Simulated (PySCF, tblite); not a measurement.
# C5H8BrFSi: geometry, infrared bands and NMR shifts

Aim: predict the infrared bands and NMR shifts of C5H8BrFSi (`C=C[Si@](F)(Br)C(=C)C`).

Computed with tblite 0.8.0 and PySCF 2.14.0, with density-fitted response routines of our own, on a single molecule in the gas phase. Atoms are numbered from 0 throughout.

### Step 1. The starting structure

16 atoms, charge 0, multiplicity 1; geometry from: force field or distance geometry start.

Bonds of the start (Å): C0–C1 1.34, C1–Si2 1.82, Si2–F3 1.66, Si2–Br4 2.25, Si2–C5 1.86, C5–C6 1.33, C5–C7 1.50, C0–H8 1.09, C0–H9 1.08, C1–H10 1.10, C6–H11 1.11, C6–H12 1.09, C7–H13 1.10, C7–H14 1.10, C7–H15 1.12.

### Step 2. Optimising the geometry with GFN2-xTB

Job settings and geometry (Å):

```
{"job": {"kind": "relax", "xc": "GFN2-xTB", "basis": "xTB"}, "charge": 0, "multiplicity": 1}
C      1.998300     0.574200    -1.472800
C      1.653500    -0.503500    -0.761400
Si    -0.065100    -1.078800    -0.631200
F     -0.147200    -2.660300    -0.141500
Br    -1.207500    -0.909000    -2.567600
C     -0.906200    -0.076600     0.693400
C     -1.724100    -0.730700     1.506500
C     -0.630200     1.393700     0.826300
H      3.058000     0.817000    -1.467700
H      1.267800     1.158300    -2.003100
H      2.408600    -1.089900    -0.213400
H     -1.831000    -1.812100     1.306000
H     -2.270400    -0.272900     2.330200
H     -1.566200     1.961800     0.797700
H      0.024000     1.716200    -0.002300
H     -0.070000     1.521600     1.789400
```

Run with:

```console
$ OMP_NUM_THREADS=1 python probes_run.py task.json out
```

The driver reads the jobs from task.json and runs them one after another.

Output:

```text
step      E/eV     max force
  0    -689.63006    1.730
  1    -689.74547    1.045
  2    -689.79055    0.705
  3    -689.82725    0.538
  4    -689.85256    0.370
  5    -689.86422    0.327
  6    -689.88089    0.348
  7    -689.89275    0.339
  8    -689.90152    0.239
  9    -689.90741    0.204
 10    -689.91263    0.175
 11    -689.91721    0.172
 12    -689.92105    0.153
 13    -689.92414    0.135
 14    -689.92669    0.120
 15    -689.92881    0.103
 16    -689.93073    0.113
 17    -689.93264    0.093
 18    -689.93445    0.108
 19    -689.93610    0.109
 20    -689.93761    0.103
 21    -689.93887    0.094
 22    -689.93971    0.061
 23    -689.94019    0.051
 24    -689.94055    0.065
 25    -689.94100    0.095
 26    -689.94157    0.100
 27    -689.94219    0.075
 28    -689.94279    0.057
 29    -689.94347    0.082
 30    -689.94434    0.116
 31    -689.94531    0.111
 32    -689.94608    0.069
 33    -689.94661    0.054
 34    -689.94712    0.074
 35    -689.94783    0.109
 36    -689.94871    0.117
 37    -689.94955    0.085
 38    -689.95020    0.070
 39    -689.95078    0.071
 40    -689.95142    0.097
 41    -689.95208    0.093
 42    -689.95260    0.066
 43    -689.95302    0.061
 44    -689.95347    0.057
 45    -689.95406    0.090
 46    -689.95475    0.103
 47    -689.95533    0.080
 48    -689.95573    0.041
 49    -689.95609    0.080
 50    -689.95653    0.101
 51    -689.95701    0.087
 52    -689.95744    0.044
 53    -689.95782    0.038
 54    -689.95827    0.083
 55    -689.95891    0.122
 56    -689.95975    0.123
 57    -689.96060    0.077
 58    -689.96134    0.066
 59    -689.96205    0.069
 60    -689.96295    0.109
 61    -689.96420    0.122
 62    -689.96333    0.223
 63    -689.96629    0.097
 64    -689.96713    0.094
 65    -689.96936    0.137
 66    -689.97096    0.110
 67    -689.97279    0.091
 68    -689.97639    0.080
 69    -689.97789    0.121
 70    -689.97929    0.119
 71    -689.98120    0.102
 72    -689.98273    0.102
 73    -689.98454    0.123
 74    -689.98700    0.148
 75    -689.98000    0.471
 76    -689.99105    0.132
 77    -689.99302    0.102
 78    -689.98530    0.543
 79    -689.99635    0.073
 80    -689.99767    0.077
 81    -689.99755    0.328
 82    -690.00048    0.078
 83    -690.00154    0.080
 84    -690.00432    0.243
 85    -690.00677    0.119
 86    -690.00843    0.153
 87    -690.01216    0.181
 88    -690.01457    0.146
 89    -690.01668    0.071
 90    -690.01692    0.077
 91    -690.01714    0.069
 92    -690.01730    0.035
 93    -690.01739    0.024
 94    -690.01748    0.022
 95    -690.01766    0.027
 96    -690.01773    0.023
 97    -690.01781    0.031
 98    -690.01787    0.026
 99    -690.01793    0.018
100    -690.01797    0.013
101    -690.01801    0.012
102    -690.01803    0.010
103    -690.01805    0.013
104    -690.01808    0.012
105    -690.01813    0.016
106    -690.01817    0.016
107    -690.01821    0.014
108    -690.01825    0.014
109    -690.01829    0.014
110    -690.01833    0.014
111    -690.01840    0.017
112    -690.01848    0.019
113    -690.01857    0.023
114    -690.01865    0.023
115    -690.01871    0.018
116    -690.01877    0.021
117    -690.01886    0.022
118    -690.01900    0.032
119    -690.01917    0.032
120    -690.01933    0.026
121    -690.01948    0.026
122    -690.01963    0.028
123    -690.01980    0.035
124    -690.01998    0.031
125    -690.02015    0.028
126    -690.02032    0.034
127    -690.02050    0.039
128    -690.02067    0.054
129    -690.02092    0.043
130    -690.02132    0.041
131    -690.02162    0.049
132    -690.02198    0.048
133    -690.02211    0.050
134    -690.02221    0.042
135    -690.02231    0.044
136    -690.02237    0.019
137    -690.02245    0.018
138    -690.02249    0.018
139    -690.02251    0.018
140    -690.02254    0.018
141    -690.02258    0.025
142    -690.02264    0.031
143    -690.02272    0.027
144    -690.02281    0.024
145    -690.02290    0.027
146    -690.02301    0.029
147    -690.02313    0.038
148    -690.02328    0.038
149    -690.02337    0.023
150    -690.02342    0.014
151    -690.02344    0.009
```

Along the way: (not every step is listed)

```
step  energy from step 0 (eV)  largest force (eV/Å)
   0                   0.0000                1.7295
   1                  -0.1154                1.0446
   2                  -0.1605                0.7055
   3                  -0.1972                0.5377
   4                  -0.2225                0.3696
   5                  -0.2342                0.3274
   6                  -0.2508                0.3484
   7                  -0.2627                0.3386
   8                  -0.2715                0.2385
  21                  -0.3088                0.0936
  34                  -0.3171                0.0740
  47                  -0.3253                0.0801
  60                  -0.3329                0.1093
  73                  -0.3545                0.1225
  86                  -0.3784                0.1531
  99                  -0.3879                0.0179
 112                  -0.3884                0.0187
 125                  -0.3901                0.0280
 138                  -0.3924                0.0185
 146                  -0.3930                0.0289
 147                  -0.3931                0.0384
 148                  -0.3932                0.0378
 149                  -0.3933                0.0230
 150                  -0.3934                0.0140
 151                  -0.3934                0.0092
```

Distances of close pairs at the start and the end, largest changes first:

```csv
bond,before (Å),after (Å),change (Å)
C1–Si2,1.817,1.875,+0.058
Si2–F3,1.658,1.613,-0.045
Si2–Br4,2.255,2.217,-0.037
C7–H15,1.121,1.090,-0.031
C6–H11,1.105,1.077,-0.028
C1–H10,1.102,1.083,-0.019
Si2–C5,1.862,1.880,+0.019
C7–H14,1.104,1.090,-0.014
```

The end geometry stands in the next job.

### Step 3. Vibrational analysis with GFN2-xTB

Job settings and geometry (Å):

```
{"job": {"kind": "ir", "xc": "GFN2-xTB", "basis": "xTB"}, "charge": 0, "multiplicity": 1}
C      2.354236     0.304155    -1.540192
C      1.772667    -0.549235    -0.711353
Si    -0.069438    -0.892215    -0.650888
F     -0.284442    -2.489152    -0.576381
Br    -0.992036    -0.292330    -2.575760
C     -1.001900    -0.081710     0.766772
C     -1.662223    -0.809031     1.658844
C     -0.965355     1.415565     0.829021
H      3.419076     0.475196    -1.533450
H      1.792254     0.863192    -2.272322
H      2.383932    -1.088453     0.001595
H     -1.694486    -1.884301     1.608508
H     -2.202542    -0.354480     2.474905
H     -1.518640     1.782671     1.690251
H     -1.402754     1.840940    -0.074268
H      0.064051     1.768131     0.893308
```

Output:

```text
mode    cm-1     km/mol
  1      30.6      0.22
  2      38.9      0.12
  3      83.2      2.54
  4     107.0      2.18
  5     114.8      1.97
  6     147.5      1.08
  7     168.7     21.90
  8     188.5     24.61
  9     280.4      4.21
 10     334.3      1.04
 11     352.0      5.37
 12     405.4     34.44
 13     447.5     46.25
 14     512.2     51.21
 15     650.9     91.16
 16     680.3     16.22
 17     752.6    124.26
 18     819.3    213.90
 19     919.1     28.74
 20     929.5      9.68
 21     968.2     14.61
 22    1010.8     11.88
 23    1018.1     18.61
 24    1022.0     15.25
 25    1044.4      0.67
 26    1224.5      1.83
 27    1268.2      7.40
 28    1404.5      7.13
 29    1420.0     16.30
 30    1422.9      2.31
 31    1479.5      8.31
 32    1485.0      4.18
 33    1668.3     15.65
 34    1680.8      8.76
 35    2996.9     22.59
 36    3011.0     20.69
 37    3036.5     26.17
 38    3039.7     25.28
 39    3082.1     36.39
 40    3084.2     15.66
 41    3106.6     48.73
 42    3120.1     25.59
```

Which atoms move in the most intense modes:

```
cm⁻¹  km/mol                       atoms
 405    34.4                     C5 53 %
 448    46.2           Si2 37 %, C5 12 %
 512    51.2   C1 32 %, H8 26 %, H9 15 %
 651    91.2  Si2 27 %, C5 14 %, C1 12 %
 753   124.3           Si2 43 %, C1 24 %
 819   213.9           F3 48 %, Si2 46 %
3082    36.4          H12 83 %, H11 11 %
3107    48.7            H8 47 %, H9 41 %
```

### Step 4. Nuclear shieldings: PBE0/pcSseg-1

The job, as its differences from that of step 3:

```diff
@@ -1,2 +1,2 @@
-{"job": {"kind": "ir", "xc": "GFN2-xTB", "basis": "xTB"}, "charge": 0, "multiplicity": 1}
+{"job": {"kind": "nmr", "xc": "PBE0", "basis": "pcSseg-1"}, "charge": 0, "multiplicity": 1}
 C      2.354236     0.304155    -1.540192
```

Method: GIAO PBE0/pcSseg-1 NMR shielding, non-relativistic, gas phase.

Output:

```text
coarse grid: 64720 points
cycle   1  E = -3157.7585659449  dE = -3.995e-01  |g| = 9.264e-01  |ddm| = 3.776e+00
cycle   2  E = -3157.7096388856  dE =  4.893e-02  |g| = 9.439e-01  |ddm| = 1.129e+00
cycle   3  E = -3157.8418552350  dE = -1.322e-01  |g| = 2.326e-01  |ddm| = 7.842e-01
cycle   4  E = -3157.8490135657  dE = -7.158e-03  |g| = 6.233e-02  |ddm| = 1.744e-01
cycle   5  E = -3157.8497716039  dE = -7.580e-04  |g| = 1.851e-02  |ddm| = 6.017e-02
cycle   6  E = -3157.8498482390  dE = -7.664e-05  |g| = 6.405e-03  |ddm| = 1.896e-02
cycle   7  E = -3157.8498587254  dE = -1.049e-05  |g| = 8.606e-04  |ddm| = 6.174e-03
cycle   8  E = -3157.8498588726  dE = -1.472e-07  |g| = 2.846e-04  |ddm| = 8.897e-04
final grid: 135624 points
cycle   9  E = -3157.8498605875  dE =  3.114e-09  |g| = 4.798e-04  |ddm| = 1.352e-03
cycle  10  E = -3157.8498604794  dE =  1.082e-07  |g| = 8.083e-04  |ddm| = 9.485e-04
cycle  11  E = -3157.8498606440  dE = -1.647e-07  |g| = 4.113e-05  |ddm| = 6.049e-04
cycle  12  E = -3157.8498606444  dE = -3.683e-10  |g| = 8.527e-06  |ddm| = 4.085e-05
converged SCF energy = -3157.8498606444

GIAO shielding tensors (ppm)
atom      isotropic    diamagn.    paramagn.     s11        s22        s33       span
  0 C       37.872     253.027    -215.155    -88.789     31.946    170.460    259.249
  1 C       47.389     263.915    -216.526    -63.005     38.709    166.462    229.468
  2 Si     336.643     879.159    -542.516    316.499    324.163    369.269     52.769
  3 F      331.516     469.060    -137.544    296.902    328.639    369.005     72.103
  4 Br    2593.826    3126.902    -533.076   2346.941   2537.573   2896.963    550.022
  5 C       37.200     265.901    -228.701    -74.820     24.186    162.233    237.053
  6 C       49.778     251.837    -202.060    -65.288     60.168    154.453    219.740
  7 C      163.297     247.928     -84.631    150.684    153.128    186.079     35.395
  8 H       24.984      28.153      -3.169     22.409     24.368     28.176      5.766
  9 H       25.138      31.571      -6.433     20.897     23.794     30.724      9.827
 10 H       25.287      31.538      -6.250     23.837     24.595     27.431      3.594
 11 H       25.676      30.888      -5.212     22.114     23.709     31.205      9.091
 12 H       25.512      30.429      -4.917     22.202     24.870     29.464      7.262
 13 H       29.915      30.506      -0.592     25.984     28.009     35.751      9.766
 14 H       29.573      30.395      -0.822     24.294     30.917     33.508      9.214
 15 H       29.884      31.597      -1.713     25.309     29.620     34.723      9.414
```

Wall time 71 s (1 thread of Arm Neoverse N1, shared host); peak memory 1 GiB.

Shifts follow as δ = σ(reference) − σ, with reference shieldings (ppm) from runs at the same level and on the same kind of geometry: 1H TMS 31.72, 13C TMS 186.9, 29Si TMS 349.2, 19F CFCl3 170.9, 79Br HBr 2622. The references are single molecules in the gas phase, so shifts against H2O, NH3, PH3, H3PO4 or CFCl3 are not on the usual liquid scales and can be off by tens of ppm. Atoms listed in one row are averaged.

```csv
atoms,environment,σ (ppm),δ (ppm),δ scaled to CDCl3
C5,fully substituted alkene carbon,37.2,149.7,144.2
C0,terminal =CH2 carbon,37.9,149.1,143.6
C1,alkene CH,47.4,139.5,134.3
C6,terminal =CH2 carbon,49.8,137.1,131.9
C7,allylic methyl carbon,163.3,23.6,21.1
H8,hydrogen on a terminal =CH2 carbon,24.98,6.73,6.45
H9,hydrogen on a terminal =CH2 carbon,25.14,6.58,6.31
H10,hydrogen on an alkene CH,25.29,6.43,6.17
H12,hydrogen on a terminal =CH2 carbon,25.51,6.20,5.96
H11,hydrogen on a terminal =CH2 carbon,25.68,6.04,5.80
"H13, H14, H15",hydrogen on an allylic methyl carbon,29.79,1.93,1.92
Si2,"silicon bonded to 2 C, Br, F",336.6,12.5,–
F3,fluorine bonded to Si,331.5,-160.6,–
Br4,bromine bonded to Si,2594,28,–
```

The scaled column applies a straight-line fit of computed shieldings to shifts measured in CDCl3, with any fitted terms for Cl, Br or S neighbours, and one for carbons that bear F (root-mean-square error 0.16 ppm for H, 1.9 ppm for C).

The run also stored atomic charges by several schemes (e):

```csv
atoms,Mulliken,IAO,Hirshfeld,ESP fit
C0,-0.13,-0.25,-0.07,-0.36
C1,-0.53,-0.46,-0.14,-0.15
Si2,1.33,1.25,0.43,0.33
F3,-0.40,-0.52,-0.20,-0.23
Br4,-0.39,-0.27,-0.10,-0.12
C5,-0.64,-0.28,-0.09,0.09
C6,-0.07,-0.29,-0.09,-0.42
C7,-0.19,-0.42,-0.12,-0.41
```

Mayer bond orders: C0–C1 1.99, C1–Si2 0.89, Si2–F3 0.95, Si2–Br4 0.90, Si2–C5 0.85, C5–C6 1.97, C5–C7 1.04.

### Step 5. What came out

| quantity | value |
| --- | --- |
| strongest single infrared mode (GFN2-xTB) | 819 cm⁻¹, 214 km/mol |
| zero-point energy (GFN2-xTB) | 72.3 kcal/mol |
| 13C shifts against TMS (PBE0/pcSseg-1) | 149.7, 149.1, 139.5, 137.1, 23.6 ppm |
| 1H shifts against TMS (PBE0/pcSseg-1, means over atoms taken as alike) | 6.73, 6.58, 6.43, 6.20, 6.04, 1.93 ppm |
| 29Si shifts against TMS (PBE0/pcSseg-1) | 12.5 ppm |
| 19F shifts against CFCl3 (PBE0/pcSseg-1) | -160.6 ppm |
| 79Br shifts against HBr (PBE0/pcSseg-1) | 28 ppm |

What this shows: Relaxing lowered the energy by 0.393 eV in 151 steps; the close pair that moved most is C1–Si2, from 1.817 to 1.875 Å. All 42 modes are real, so the xTB geometry is a minimum. The strongest single mode, at 819 cm⁻¹, moves mainly F3 and Si2. GFN2-xTB is a fitted tight-binding method: band positions and strengths are rough. Its intensities can rank the bands wrongly. At PBE0/pcSseg-1: Shielding is most anisotropic at Br4 (span 550 ppm, paramagnetic term -533 ppm). Spin-orbit coupling is left out, which matters for shieldings and couplings at and beside the heavy atoms.
